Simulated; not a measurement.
# Be3N2: the cost of one run

Method: DFT PBE, scalar-relativistic, plane waves, PAW.

**1. The starting structure**

Symmetry: R3m, No. 160, trigonal system. The conventional cell has a = 2.840 Å, b = 2.840 Å, c = 14.599 Å, α = 90.00°, β = 90.00°, γ = 120.00°. Be (site symmetry 3m) has 4 N at 1.65 to 2.20 Å as nearest neighbours. Be (site symmetry 3m) has 4 N at 1.66 to 1.84 Å as nearest neighbours. Be (site symmetry 3m) has 4 N at 1.68 to 1.78 Å as nearest neighbours. Around N (site symmetry 3m) lie 5 Be at 1.65 to 1.68 Å. N (site symmetry 3m) has 7 Be at 1.78 to 2.20 Å as nearest neighbours.

Structure file:

```cif
data_structure
_symmetry_space_group_name_H-M 'P 1'
_symmetry_Int_Tables_number 1
_cell_length_a 5.1350
_cell_length_b 5.1350
_cell_length_c 5.1350
_cell_angle_alpha 32.103
_cell_angle_beta 32.103
_cell_angle_gamma 32.103
_cell_volume 33.98
loop_
_atom_site_label
_atom_site_type_symbol
_atom_site_fract_x
_atom_site_fract_y
_atom_site_fract_z
_atom_site_occupancy
Be1 Be 0.85900 0.85900 0.85900 1
Be2 Be 0.31769 0.31769 0.31769 1
Be3 Be 0.08881 0.08881 0.08881 1
N1 N 0.20416 0.20416 0.20416 1
N2 N 0.70843 0.70843 0.70843 1
```

Source of the structure: the Materials Project (structure only).

**2. Probe: one point at the start**

Contents of input.yaml:

```yaml
crystal:
  lattice:
    - [1.4198050555, 0.819724831, 4.8662156628]
    - [-1.4198050555, 0.819724831, 4.8662156628]
    - [0.0, -1.639449662, 4.8662156628]
  atoms:
    - { symbol: Be, position: [0.85900108, 0.85900108, 0.85900108] }
    - { symbol: Be, position: [0.31769456, 0.31769456, 0.31769456] }
    - { symbol: Be, position: [0.08880677, 0.08880677, 0.08880677] }
    - { symbol: "N", position: [0.20416268, 0.20416268, 0.20416268] }
    - { symbol: "N", position: [0.70843491, 0.70843491, 0.70843491] }
basis:
  ecutwfc: 420
kpoints:
  mp_grid: { grid: [9, 9, 9] }
hamiltonian:
  xc: pbe
scf:
  occupations: { method: gaussian, width: 0.1 }
output:
  forces: true
  stress: true
  eigenvalues: true
```

Command:

```console
> dft run input.yaml --threads 2 --pin off --max-ram 2560MiB --backend cpu --events-out ev --progress --plain --runs-dir out
```

**Question.** How long does this run take on 2 threads of an x86-64 CPU, shared host, and how much memory does it need?

About 1.6 s, with a peak of 0.45 GiB.
